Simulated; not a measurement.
I need an atomisation energy of CH₃AsOS, SMILES O[AsH]C=S. Use the program through its Python package. Level of theory (for the species named): PBE0, def2-TZVP basis, multiplicity 1.

```yaml
atoms:
  - { symbol: O, position_ang: [-0.2884, 1.3155, -0.8721] }
  - { symbol: As, position_ang: [-1.0533, 0.2025, 0.3562] }
  - { symbol: C, position_ang: [0.4940, -0.9313, 0.3094] }
  - { symbol: S, position_ang: [0.7799, -1.8695, -0.7410] }
  - { symbol: H, position_ang: [-0.6659, 1.0181, -1.7727] }
  - { symbol: H, position_ang: [-0.4942, 1.0589, 1.5536] }
  - { symbol: H, position_ang: [1.2892, -0.8621, 1.1210] }
```

`tae_ch3asos.py`
```python
"""Atomisation energy of CH3AsOS at the given geometry."""

from collections import Counter

import dft as az
from ase import Atoms


def energy(molecule, charge=0, unpaired=0):
    calc = (
        molecule.calculation()
        .basis(gaussian="def2-TZVP")
        .functional("PBE0")
    )
    if charge:
        calc = calc.charge(charge)
    if unpaired:
        calc = calc.spin("collinear", total=unpaired)
    report = calc.run(threads=1).report
    if report["published_state_doubts"]:
        print("  doubts:", report["published_state_doubts"])
    return report["free_energy_ev"]

atoms = Atoms(["O", "As", "C", "S", "H", "H", "H"], positions=[
    [-0.2884, 1.3155, -0.8721],
    [-1.0533, 0.2025, 0.3562],
    [0.494, -0.9313, 0.3094],
    [0.7799, -1.8695, -0.741],
    [-0.6659, 1.0181, -1.7727],
    [-0.4942, 1.0589, 1.5536],
    [1.2892, -0.8621, 1.121],
])
molecule = az.Crystal.molecule_from_ase(atoms)

# Hund ground states
unpaired = {"O": 2, "As": 3, "C": 2, "S": 2, "H": 1}
counts = Counter(site.symbol for site in molecule.cartesian_sites)
atom_energy = {s: energy(az.Crystal.molecule().atom(s, (0, 0, 0)), 0, unpaired[s]) for s in counts}
whole = energy(molecule, 0, 0)
for s, e in atom_energy.items():
    print(f"{s:2s} x{counts[s]}  {e:14.5f} eV")
print(f"CH3AsOS: {whole:.5f} eV")
split = sum(counts[s] * e for s, e in atom_energy.items()) - whole
print(f"atomisation energy (no zero-point term): {23.060548 * split:.1f} kcal/mol, {split / sum(counts.values()):.3f} eV an atom")
```

Output of `python tae_ch3asos.py`:
```text
O  x1     -2041.36011 eV
As x1    -60832.11600 eV
C  x1     -1028.73662 eV
S  x1    -10829.41622 eV
H  x3       -13.63389 eV
CH3AsOS: -74794.50011 eV
atomisation energy (no zero-point term): 506.6 kcal/mol, 3.138 eV an atom
```

506.6 kcal/mol from the electronic energies, without the zero-point term.

Total energies depend on the basis set; only differences at equal settings carry meaning. The geometry is a force-field or estimated start, not a minimum of this method, and the basis set is short of its limit. All parts are taken at fixed geometry, without zero-point energy. The whole script took 9.4 s on 1 thread of Intel(R) Xeon(R) Platinum 8259CL CPU @ 2.50GHz (Skylake/Cascade Lake), with other jobs on the host, peak memory 0.46 GiB.

(Lines on the test bed's own set-up are left out of the output.)
